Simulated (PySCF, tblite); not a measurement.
**C₂H₂Cl₂F₄Ga₂: geometry, infrared bands and NMR shifts**

Wanted: the infrared bands and NMR shifts of C₂H₂Cl₂F₄Ga₂ (`FC(F)=[C](F)[Ga-]1([F])[Cl+][GaH2-][Cl+]1`), by calculation.

Programs: tblite 0.8.0 and PySCF 2.14.0, with density-fitted response routines of our own. Each step states its level of theory. These are calculated values for one molecule in the gas phase, unless marked as measured. Atoms are numbered from 0 throughout.

## (1) The molecule as given

12 atoms, charge 0, multiplicity 1; geometry from: force field or distance geometry start.

Bonds of the start (Å): F0–C1 1.36, C1–F2 1.37, C1–C3 1.35, C3–F4 1.37, C3–Ga5 1.95, Ga5–F6 1.78, Ga5–Cl7 2.20, Cl7–Ga8 2.22, Ga8–Cl9 2.21, Cl9–Ga5 2.23, Ga8–H10 1.59, Ga8–H11 1.58.

## (2) Optimising the geometry with GFN2-xTB

Job settings and geometry (Å):

```
{"job": {"kind": "relax", "xc": "GFN2-xTB", "basis": "xTB"}, "charge": 0, "multiplicity": 1}
F     -3.766700    -0.860200     1.090900
C     -2.518300    -0.763000     0.551100
F     -1.891200    -1.887800     0.095300
C     -1.870900     0.422400     0.488300
F     -2.580000     1.473200     1.004400
Ga    -0.074500     0.606500    -0.251800
F      0.155900     1.801600    -1.545900
Cl     1.017100    -1.270500    -0.633600
Ga     2.828800    -0.178800     0.030200
Cl     1.469300     1.010600     1.307500
H      3.336700     0.703100    -1.192700
H      3.894900    -1.058000     0.795000
```

On the command line:

```bash
OMP_NUM_THREADS=1 python probes_run.py task.json out
```

The driver reads the jobs from task.json and runs them one after another.

The program printed:

```text
step      E/eV     max force
  0    -976.94347    2.109
  1    -977.10999    1.135
  2    -977.19112    1.223
  3    -977.23075    0.884
  4    -977.26782    0.451
  5    -977.28366    0.351
  6    -977.30181    0.498
  7    -977.31854    0.479
  8    -977.33039    0.323
  9    -977.34012    0.273
 10    -977.34992    0.369
 11    -977.35992    0.416
 12    -977.36700    0.254
 13    -977.37166    0.188
 14    -977.37678    0.222
 15    -977.38351    0.308
 16    -977.39062    0.259
 17    -977.39657    0.204
 18    -977.40180    0.188
 19    -977.40760    0.253
 20    -977.41371    0.213
 21    -977.41895    0.206
 22    -977.42327    0.176
 23    -977.42767    0.268
 24    -977.43275    0.270
 25    -977.43854    0.224
 26    -977.44486    0.190
 27    -977.45135    0.299
 28    -977.45787    0.382
 29    -977.46385    0.285
 30    -977.46811    0.145
 31    -977.47105    0.136
 32    -977.47409    0.247
 33    -977.47769    0.258
 34    -977.48089    0.145
 35    -977.48327    0.129
 36    -977.48552    0.186
 37    -977.48846    0.260
 38    -977.49234    0.287
 39    -977.49610    0.186
 40    -977.49895    0.159
 41    -977.50106    0.157
 42    -977.50356    0.157
 43    -977.50646    0.160
 44    -977.50984    0.180
 45    -977.51322    0.142
 46    -977.51652    0.190
 47    -977.51991    0.170
 48    -977.52453    0.312
 49    -977.52730    0.428
 50    -977.53762    0.381
 51    -977.54814    0.330
 52    -977.55872    0.330
 53    -977.56161    0.216
 54    -977.56366    0.095
 55    -977.56480    0.111
 56    -977.56614    0.137
 57    -977.56834    0.147
 58    -977.56998    0.112
 59    -977.57190    0.107
 60    -977.57386    0.106
 61    -977.57627    0.173
 62    -977.57798    0.109
 63    -977.57946    0.113
 64    -977.58047    0.092
 65    -977.58201    0.087
 66    -977.58285    0.087
 67    -977.58391    0.092
 68    -977.58477    0.102
 69    -977.58555    0.102
 70    -977.58613    0.087
 71    -977.58666    0.069
 72    -977.58735    0.077
 73    -977.58829    0.086
 74    -977.58932    0.090
 75    -977.59017    0.065
 76    -977.59068    0.061
 77    -977.59105    0.047
 78    -977.59138    0.049
 79    -977.59200    0.054
 80    -977.59260    0.072
 81    -977.59341    0.114
 82    -977.59425    0.134
 83    -977.59530    0.139
 84    -977.59668    0.130
 85    -977.59831    0.109
 86    -977.59963    0.090
 87    -977.60040    0.067
 88    -977.60092    0.075
 89    -977.60140    0.059
 90    -977.60167    0.066
 91    -977.60216    0.085
 92    -977.60256    0.122
 93    -977.60321    0.126
 94    -977.60457    0.101
 95    -977.60557    0.074
 96    -977.60617    0.056
 97    -977.60636    0.051
 98    -977.60656    0.048
 99    -977.60692    0.055
100    -977.60749    0.065
101    -977.60809    0.058
102    -977.60850    0.044
103    -977.60872    0.037
104    -977.60891    0.033
105    -977.60913    0.042
106    -977.60936    0.034
107    -977.60954    0.027
108    -977.60966    0.021
109    -977.60974    0.025
110    -977.60983    0.026
111    -977.60997    0.032
112    -977.61020    0.039
113    -977.61056    0.049
114    -977.61097    0.049
115    -977.61126    0.029
116    -977.61137    0.024
117    -977.61144    0.023
118    -977.61156    0.024
119    -977.61175    0.034
120    -977.61203    0.034
121    -977.61227    0.027
122    -977.61236    0.018
123    -977.61239    0.019
124    -977.61241    0.018
125    -977.61243    0.017
126    -977.61245    0.016
127    -977.61248    0.019
128    -977.61251    0.018
129    -977.61254    0.013
130    -977.61256    0.010
131    -977.61256    0.005
```

Relaxation path: (not every step is listed)

```tsv
step	energy from step 0 (eV)	largest force (eV/Å)
0	0.0000	2.1094
1	-0.1665	1.1354
2	-0.2476	1.2233
3	-0.2873	0.8840
4	-0.3243	0.4512
5	-0.3402	0.3510
6	-0.3583	0.4982
7	-0.3751	0.4786
8	-0.3869	0.3227
19	-0.4641	0.2532
30	-0.5246	0.1454
41	-0.5576	0.1574
52	-0.6152	0.3304
63	-0.6360	0.1130
74	-0.6458	0.0897
85	-0.6548	0.1087
96	-0.6627	0.0559
107	-0.6661	0.0272
118	-0.6681	0.0243
126	-0.6690	0.0159
127	-0.6690	0.0188
128	-0.6690	0.0177
129	-0.6691	0.0133
130	-0.6691	0.0102
131	-0.6691	0.0055
```

Distances of close pairs at the start and the end, largest changes first:

```tsv
bond	before (Å)	after (Å)	change (Å)
Cl7–Ga8	2.217	2.285	+0.068
Ga8–Cl9	2.212	2.279	+0.066
F0–C1	1.364	1.310	-0.053
Ga5–Cl7	2.205	2.256	+0.052
C3–Ga5	1.952	2.002	+0.051
Ga8–H10	1.591	1.550	-0.041
C3–F4	1.369	1.337	-0.031
Ga5–F6	1.777	1.745	-0.031
```

The final coordinates are the input of the step that follows.

## (3) Infrared spectrum with GFN2-xTB

Job settings and geometry (Å):

```
{"job": {"kind": "ir", "xc": "GFN2-xTB", "basis": "xTB"}, "charge": 0, "multiplicity": 1}
F     -3.638577    -1.087750     0.871311
C     -2.503967    -0.597375     0.436148
F     -2.168497    -1.118708    -0.767609
C     -1.639556     0.262837     0.946385
F     -1.822252     0.858192     2.129824
Ga    -0.170044     0.566982    -0.378988
F     -0.747669     1.281995    -1.862682
Cl     1.117133    -1.237561    -0.800219
Ga     2.869819    -0.108317     0.134447
Cl     1.569444     1.732099     0.471866
H      3.934724     0.198198    -0.948634
H      3.200641    -0.751276     1.506843
```

The program printed:

```text
mode    cm-1     km/mol
  1      33.6      0.26
  2      39.0      0.12
  3      47.1      0.00
  4      67.9      2.06
  5      91.3      3.63
  6      93.5      4.32
  7     112.1      6.20
  8     133.8      8.90
  9     159.5     13.76
 10     204.1      5.25
 11     216.6     12.21
 12     247.6     76.95
 13     262.8     48.93
 14     271.5     12.45
 15     313.8     43.95
 16     332.1      3.82
 17     368.4      0.42
 18     400.9     62.35
 19     448.8      5.80
 20     454.4     16.31
 21     475.9     72.94
 22     520.6    343.51
 23     599.7      3.26
 24     667.7    341.76
 25     937.4     67.44
 26    1119.0    269.98
 27    1183.5    167.44
 28    1699.1     79.73
 29    1714.1    435.43
 30    1739.0    275.33
```

Which atoms move in the most intense modes:

```tsv
cm⁻¹	km/mol	atoms
248	77.0	Cl9 33 %, Cl7 30 %, Ga8 16 %
521	343.5	H11 50 %, H10 45 %
668	341.8	H11 50 %, H10 49 %
1119	270.0	C1 49 %, C3 17 %, F2 14 %, F4 12 %
1184	167.4	C3 42 %, C1 31 %, F4 17 %
1699	79.7	H11 73 %, H10 27 %
1714	435.4	H10 72 %, H11 26 %
1739	275.3	C1 55 %, C3 41 %
```

## (4) NMR shieldings: PBE0/pcSseg-1

Settings changed since step 3:

```diff
@@ -1,2 +1,2 @@
-{"job": {"kind": "ir", "xc": "GFN2-xTB", "basis": "xTB"}, "charge": 0, "multiplicity": 1}
+{"job": {"kind": "nmr", "xc": "PBE0", "basis": "pcSseg-1"}, "charge": 0, "multiplicity": 1}
 F     -3.638577    -1.087750     0.871311
```

Level: GIAO PBE0/pcSseg-1 NMR shielding, non-relativistic, gas phase.

The program printed:

```text
coarse grid: 63968 points
cycle   1  E = -5244.9674441244  dE =  3.573e-01  |g| = 1.652e+00  |ddm| = 3.729e+00
cycle   2  E = -5244.4991066886  dE =  4.683e-01  |g| = 2.422e+00  |ddm| = 2.295e+00
cycle   3  E = -5245.2343626058  dE = -7.353e-01  |g| = 3.680e-01  |ddm| = 1.631e+00
cycle   4  E = -5245.2529944504  dE = -1.863e-02  |g| = 1.092e-01  |ddm| = 2.673e-01
cycle   5  E = -5245.2542872072  dE = -1.293e-03  |g| = 1.658e-02  |ddm| = 6.128e-02
cycle   6  E = -5245.2543205039  dE = -3.330e-05  |g| = 9.028e-03  |ddm| = 1.764e-02
cycle   7  E = -5245.2543344139  dE = -1.391e-05  |g| = 1.856e-03  |ddm| = 7.234e-03
cycle   8  E = -5245.2543350196  dE = -6.057e-07  |g| = 7.168e-04  |ddm| = 1.879e-03
final grid: 129648 points
cycle   9  E = -5245.2543019475  dE =  4.880e-08  |g| = 1.163e-03  |ddm| = 2.406e-03
cycle  10  E = -5245.2543014076  dE =  5.398e-07  |g| = 1.981e-03  |ddm| = 2.331e-03
cycle  11  E = -5245.2543022019  dE = -7.943e-07  |g| = 1.297e-04  |ddm| = 1.531e-03
cycle  12  E = -5245.2543022043  dE = -2.416e-09  |g| = 1.494e-05  |ddm| = 8.732e-05
cycle  13  E = -5245.2543022043  dE = -3.001e-11  |g| = 6.250e-06  |ddm| = 1.406e-05
converged SCF energy = -5245.2543022043

GIAO shielding tensors (ppm)
atom      isotropic    diamagn.    paramagn.     s11        s22        s33       span
  0 F      258.861     467.591    -208.730    202.940    280.595    293.047     90.107
  1 C       17.384     251.210    -233.827    -63.657     54.451     61.357    125.014
  2 F      298.805     476.199    -177.394    209.976    309.492    376.948    166.972
  3 C       48.201     258.488    -210.287      9.369     58.962     76.272     66.903
  4 F      374.333     470.309     -95.976    294.314    375.574    453.112    158.798
  5 Ga    1544.366    2638.471   -1094.105   1379.998   1542.881   1710.220    330.222
  6 F      339.674     476.209    -136.535    288.547    332.161    398.313    109.767
  7 Cl     906.293    1150.525    -244.232    750.005    904.320   1064.555    314.550
  8 Ga    1433.533    2635.465   -1201.932   1272.609   1318.689   1709.302    436.693
  9 Cl     914.636    1149.775    -235.139    752.594    927.761   1063.553    310.958
 10 H       26.272      26.886      -0.614     20.169     20.259     38.390     18.221
 11 H       26.229      27.220      -0.991     20.104     20.617     37.966     17.862
```

Run time: 88 s. Hardware: 1 thread of Arm Neoverse V1, shared host; peak memory 1.1 GiB.

Shifts follow as δ = σ(reference) − σ, with reference shieldings (ppm) from runs at the same level and on the same kind of geometry: 1H TMS 31.72, 13C TMS 186.9, 19F CFCl3 170.9, 35Cl HCl 950. The references are single molecules in the gas phase, so shifts against H2O, NH3, PH3, H3PO4 or CFCl3 are not on the usual liquid scales and can be off by tens of ppm. Atoms listed in one row are averaged.

```tsv
atoms	environment	σ (ppm)	δ (ppm)
C1	fully substituted alkene carbon	17.4	169.5
C3	fully substituted alkene carbon	48.2	138.7
H11	hydrogen on a Ga bonded to 2 Cl, in a 4-membered ring	26.23	5.49
H10	hydrogen on a Ga bonded to 2 Cl, in a 4-membered ring	26.27	5.44
F0	vinylic fluorine	258.9	-87.9
F2	vinylic fluorine	298.8	-127.9
F6	fluorine bonded to Ga	339.7	-168.7
F4	vinylic fluorine	374.3	-203.4
Ga8	Ga bonded to 2 Cl, 2 H, in a 4-membered ring	1434	–
Ga5	Ga bonded to C, 2 Cl, F, in a 4-membered ring	1544	–
Cl7, Cl9	chlorine bonded to 2 Ga, in a 4-membered ring	910	39
```

The run also stored atomic charges by several schemes (e):

```tsv
atoms	Mulliken	IAO	Hirshfeld	ESP fit
F0	-0.21	-0.21	-0.05	-0.08
C1	0.58	0.51	0.14	0.29
F2	-0.27	-0.24	-0.05	-0.11
C3	-0.20	-0.09	-0.09	-0.14
F4	-0.26	-0.24	-0.08	-0.10
Ga5	1.15	0.93	0.43	0.54
F6	-0.48	-0.53	-0.31	-0.35
Cl7, Cl9	-0.35	-0.17	-0.04	-0.13
Ga8	0.55	0.47	0.33	0.57
```

Mayer bond orders: F0–C1 1.06, C1–F2 0.92, C1–C3 1.71, C3–F4 0.91, C3–Ga5 0.76, Ga5–F6 0.88, Ga5–Cl7 0.53, Cl7–Ga8 0.48, Ga8–Cl9 0.48, Cl9–Ga5 0.52.

Orbitals, density, ELF and potential are computed afterwards from the orbital file.

Frontier orbitals at PBE0/pcSseg-1, with the share of their density that lies nearest to each atom:

```tsv
orbital	energy (eV)	lies on
HOMO	-7.90	C1, C3 about 33 % each; F4 14 %; F0, F2 about 9 % each
LUMO	-0.92	Ga5, Ga8 about 17 % each; Cl7 13 %; H10, H11 about 11 % each
```

ELF in a plane through or near 3 of the atoms.

Ten even steps from '0' (0.00) to '9' (1.00):
```
0000000000000000000000000000
0000000000000000000000000000
0000000000000000000000000000
0000000000000000000000000000
0000000000111000000000000000
0000132002565200024310000000
0002796003888410378740000000
0007999314857720684830000000
0018999314735720376611410000
0017996111878610026437830000
0001232451355201266473850000
0000023121111003688467840000
0000048777100004664137720000
0000089999400001110002200000
0000099999500000000000000000
0000049999200000000000000000
0000001542000000000000000000
0000000000000000000000000000
0000000000000000000000000000
0000000000000000000000000000
```
The map spans 13.3 Å across and 9.3 Å up, centred on the molecule. Atoms in the plane (x, y in Å): F0 (3.8, -0.4), F2 (2.1, 1.1), H11 (-3.0, -1.7).

On the surface of density 0.002 e/bohr³ the electrostatic potential runs from -1.38 V near F6 to 2.10 V near Ga8.

## (5) Results

| quantity | value |
| --- | --- |
| strongest single infrared mode (GFN2-xTB) | 1714 cm⁻¹, 435 km/mol |
| zero-point energy (GFN2-xTB) | 21.4 kcal/mol |
| 13C shifts against TMS (PBE0/pcSseg-1) | 169.5, 138.7 ppm |
| 1H shifts against TMS (PBE0/pcSseg-1) | 5.49, 5.44 ppm |
| 19F shifts against CFCl3 (PBE0/pcSseg-1) | -87.9, -127.9, -168.7, -203.4 ppm |
| 35Cl shifts against HCl (PBE0/pcSseg-1, means over atoms taken as alike) | 39 ppm |
| shieldings of Ga (PBE0/pcSseg-1) | Ga8 1433.5, Ga5 1544.4 ppm |
| surface potential, least and greatest | -1.38 V and 2.10 V |

The optimisation took 131 steps and gained 0.669 eV; among the close pairs (by a distance rule), Cl7–Ga8 changed most, from 2.217 to 2.285 Å. All 30 modes are real, so the xTB geometry is a minimum. The strongest single mode, at 1714 cm⁻¹, moves mainly H10. GFN2-xTB is a fitted tight-binding method: band positions and strengths are rough. Its intensities can rank the bands wrongly. At PBE0/pcSseg-1: The largest span, 437 ppm, is at Ga8, where the paramagnetic term is -1202 ppm. At PBE0/pcSseg-1, counted by nearest atom on the grid, the HOMO lies on C1, C3 about 33 % each; F4 14 %, the LUMO on Ga5, Ga8 about 17 % each; Cl7 13 %. Spin-orbit coupling is left out, which matters for shieldings and couplings at and beside the heavy atoms.
